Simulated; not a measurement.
## CH6BNOS, SMILES COB(N)S: energies of removing a hydrogen

Program: an electronic-structure code, Python API.

The script, `run_bde.py`:
```python
"""Cost of removing each kind of hydrogen from CH6BNOS, fragments frozen."""

import dft as az
from ase import Atoms

config = {
    "basis": "def2-TZVP",
    "xc": "hf",
}


def single_point(molecule, charge=0, unpaired=0):
    calc = (
        molecule.calculation()
        .basis(gaussian=config["basis"])
        .functional(config["xc"])
    )
    if charge:
        calc = calc.charge(charge)
    if unpaired:
        calc = calc.spin("collinear", total=unpaired)
    report = calc.run().report
    if report["published_state_doubts"]:
        print("  doubts:", report["published_state_doubts"])
    return report["free_energy_ev"]

def without(molecule, index):
    rest = az.Crystal.molecule()
    for i, site in enumerate(molecule.cartesian_sites):
        if i != index:
            rest = rest.atom(site.symbol, site.position_ang)
    return rest

atoms = Atoms(["C", "O", "B", "N", "S", "H", "H", "H", "H", "H", "H"], positions=[
    (0.0109, 1.2092, -1.0338),
    (-0.9604, 0.4438, -0.3499),
    (-0.2425, -0.4251, 0.5597),
    (0.3182, -1.7987, 0.122),
    (0.1227, 0.1318, 2.3216),
    (0.5291, 1.9371, -0.3567),
    (0.6865, 0.6459, -1.6613),
    (-0.5649, 1.9256, -1.7468),
    (1.2919, -1.7955, 0.2035),
    (-0.0236, -1.9218, -0.8537),
    (-1.1025, -0.4093, 2.8159),
])
ch6bnos = az.Crystal.molecule_from_ase(atoms)

whole = single_point(ch6bnos, 0)
hydrogen = single_point(az.Crystal.molecule().atom("H", (0, 0, 0)), 0, 1)
print(f"E(molecule) = {whole:.5f} eV, E(H) = {hydrogen:.5f} eV")
for index in [7, 9, 10]:
    radical = single_point(without(ch6bnos, index), 0, 1)
    print(f"H{index}: homolysis {(radical + hydrogen - whole):.3f} eV")
```

```console
$ python run_bde.py
E(molecule) = -16137.14099 eV, E(H) = -13.60052 eV
H7: homolysis 3.527 eV
H9: homolysis 3.629 eV
H10: homolysis 2.360 eV
```

Caveats:
- Total energies depend on the basis set; only differences at equal settings carry meaning.
- The geometry is a force-field or estimated start, not a minimum of this method, and the basis set is short of its limit. All parts are taken at fixed geometry, without zero-point energy.
- Hartree-Fock leaves correlation out, so bond, atomisation and ionisation energies come out well too low.
- Timing: 41 s on 1 thread of Arm Neoverse V2 (shared host), peak memory 0.75 GiB.
